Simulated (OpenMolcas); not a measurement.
# ZnH2 (SMILES [ZnH2]): HF/def-TZVP (RICD fitting)

What is the adiabatic electron affinity of ZnH2 at HF/def-TZVP (RICD fitting)? 

The calculation is run with OpenMolcas 26.06.

9 further runs of the same task are left out: 1 that didn't finish, 8 set aside as unsound or not needed.

### Step 1. The system as given

ZnH2 has 3 atoms, charge 0, and is taken as a singlet. As SMILES, `[ZnH2]`. All atoms were displaced at random from a relaxed shape. The run starts from this shape.

Bond lengths: Zn1–H2 1.559 Å, Zn1–H3 1.620 Å. Angles: H2–Zn1–H3 176.2°.

### Step 2. A geometry optimisation at HF/def-TZVP (RICD fitting)

run.input

```
* H2Zn Hartree-Fock
>>> EXPORT MOLCAS_PRINT=2

&GATEWAY
 COORD
 3
 angstrom
 Zn       0.022574      -0.006798       0.045963
 H        0.624630       1.361364       0.489145
 H       -0.580286      -1.401349      -0.515489
 BASIS=def-TZVP
 GROUP=NoSym
 RICD
>>> EXPORT MOLCAS_MAXITER=40
>>> Do While

&SEWARD

&SCF
 PRORBITALS=0

&SLAPAF
>>> EndDo
```

Launch:

```sh
export MOLCAS_MEM=1860
pymolcas run.input > run.log
```

Log:

```text
--- Start Module: gateway ---
[...]
--- Stop Module: gateway /rc=_RC_ALL_IS_WELL_ ---
[...]
      Basis functions           45
[...]
       Convergence after   9 Iterations
[...]
::    Total SCF energy                              -1778.9259824913
[...]
 *              Molecular gradients               *
 **************************************************
  Irreducible representation: a
 ------------------------------------------------------------------------------------------
                              X                       Y                       Z
 ------------------------------------------------------------------------------------------
  ZN1               4.73605216514378E-03    1.15350007191005E-02    7.18691997518073E-03
  H2               -1.41300241813358E-03   -3.52974366634129E-03   -2.56714324069640E-03
  H3               -3.32304974700959E-03   -8.00525705275668E-03   -4.61977673448799E-03
 ------------------------------------------------------------------------------------------
[...]
--- Start Module: slapaf ---
[...]
 Geometry is converged in   3 iterations to a Minimum Structure
*****************************************************************************************************************
*****************************************************************************************************************
++ Geometry section
********************************************************************************
  Geometrical information of the final structure
********************************************************************************
  NOTE: on convergence the final predicted structure will be printed here.
  This is not identical to the structure printed in the head of the output.
 *********************************************************
[...]
--- Stop Module: slapaf /rc=_RC_INVOKED_OTHER_MODULE_ ---
--- Start Module: last_energy ---
[...]
       Convergence after   3 Iterations
[...]
::    Total SCF energy                              -1778.9265966038
[...]
      Total spin, S                                     0.0000000000
[...]
      Total electronic charge=   32.000000
      Total            charge=   -0.000000
[...]
      Dipole Moment (debye):
      Origin of the operator (angstrom)=    0.0224   -0.0153    0.0064
                   X=  9.6523E-04               Y=  1.9213E-03               Z= -5.9345E-04           Total=  2.2305E-03
      Quadrupole Moment (debye*angstrom):
[...]
--- Stop Module: last_energy /rc=_RC_ALL_IS_WELL_ ---
[...]
```

It took 6 s on 1 thread of Arm Neoverse V2, shared host.

The path in brief:

```csv
step,energy from the first frame kept (eV),largest force (eV/Å)
0,0.0000,0.7401
1,-0.0099,0.4833
2,-0.0167,0.0206
```

After the run. Bond lengths: Zn1–H2 1.576 Å, Zn1–H3 1.576 Å. Angles: H2–Zn1–H3 180.0°.

### Step 3. The doublet anion

run.inp

```
&GATEWAY
 Coord
 3
 angstrom
 Zn       0.022574      -0.006798       0.045963
 H        0.624630       1.361364       0.489145
 H       -0.580286      -1.401349      -0.515489
 Basis = def-TZVP
 Group = NoSym
 RICD
>>> EXPORT MOLCAS_MAXITER=40
>>> Do While

&SEWARD

&SCF
 UHF
 Charge = -1
 Spin = 2
 PrOrbitals = 0

&SLAPAF
>>> EndDo
```

Launch:

```sh
export MOLCAS_MEM=1860
pymolcas run.inp > run.log
```

Log:

```text
--- Start Module: gateway ---
[...]
--- Stop Module: gateway /rc=_RC_ALL_IS_WELL_ ---
[...]
      Basis functions           45
[...]
       Convergence after  18 Iterations
[...]
::    Total SCF energy                              -1778.8152296808
[...]
 *              Molecular gradients               *
 **************************************************
  Irreducible representation: a
 ------------------------------------------------------------------------------------------
                              X                       Y                       Z
 ------------------------------------------------------------------------------------------
  ZN1               1.03282473130593E-02    1.75186256590021E-02   -2.09144154926286E-02
  H2               -1.70668742227058E-02   -3.59434897497555E-02    1.04681100532988E-03
  H3                6.73862690965010E-03    1.84248640907478E-02    1.98676044872987E-02
 ------------------------------------------------------------------------------------------
[...]
--- Start Module: slapaf ---
[...]
 Geometry is converged in   8 iterations to a Minimum Structure
*****************************************************************************************************************
*****************************************************************************************************************
++ Geometry section
********************************************************************************
  Geometrical information of the final structure
********************************************************************************
  NOTE: on convergence the final predicted structure will be printed here.
  This is not identical to the structure printed in the head of the output.
 *********************************************************
[...]
--- Stop Module: slapaf /rc=_RC_INVOKED_OTHER_MODULE_ ---
--- Start Module: last_energy ---
[...]
       Convergence after   3 Iterations
[...]
::    Total SCF energy                              -1778.8756219056
[...]
      Total spin, S                                     0.5024247319
[...]
      Total electronic charge=   33.000000
      Total            charge=   -1.000000
[...]
      Dipole Moment (debye):
      Origin of the operator (angstrom)=   -0.1050   -0.1653    0.5818
                   X= -5.3952E-01               Y= -6.3477E-01               Z=  2.4358E+00           Total=  2.5743E+00
      Center of Charge (angstrom)
[...]
--- Stop Module: last_energy /rc=_RC_ALL_IS_WELL_ ---
[...]
```

It took 15 s on 1 thread of Arm Neoverse V2, shared host.

Steps, from the record of the run:

```csv
step,energy from the first frame kept (eV),largest force (eV/Å)
0,0.0000,2.0468
1,-0.4827,2.7804
2,-1.0700,2.3612
3,-1.5474,1.1394
4,-1.6211,0.4908
5,-1.6280,0.3985
6,-1.6429,0.0585
7,-1.6434,0.0040
```

After the run. Bond lengths: Zn1–H2 1.735 Å, Zn1–H3 1.734 Å. Angles: H2–Zn1–H3 113.1°.

### Step 4. Results

At HF/def-TZVP (RICD fitting):

| quantity | value |
| --- | --- |
| singlet ZnH2: total energy at the end | -1778.92660 Eh |
| singlet ZnH2: dipole moment | 0.00 D |
| singlet ZnH2: HOMO energy | -10.73 eV |
| singlet ZnH2: LUMO energy | 3.27 eV |
| singlet ZnH2: HOMO–LUMO gap | 14.00 eV |
| doublet anion: total energy at the end | -1778.87562 Eh |
| doublet anion: HOMO energy (highest over α and β) | -0.29 eV |
| doublet anion: LUMO energy (lowest over α and β) | 7.36 eV |
| doublet anion: ⟨S²⟩ | 0.755 |
| adiabatic electron affinity (to the doublet anion, no zero-point term) | -1.387 eV |

**Reading.** The adiabatic electron affinity (to the doublet anion, no zero-point term) is −1.39 eV (−32 kcal/mol). A negative value puts this state of the anion above the relaxed parent: the electron is not bound at this level, and such a value depends on the basis. The optimisation (singlet ZnH2) took 2 steps and changed the energy by -0.017 eV. The optimisation (doublet anion) took 7 steps and changed the energy by -1.643 eV. Mulliken charges (doublet anion) run from -0.56 on H2 to +0.12 on Zn1; they depend strongly on the basis.
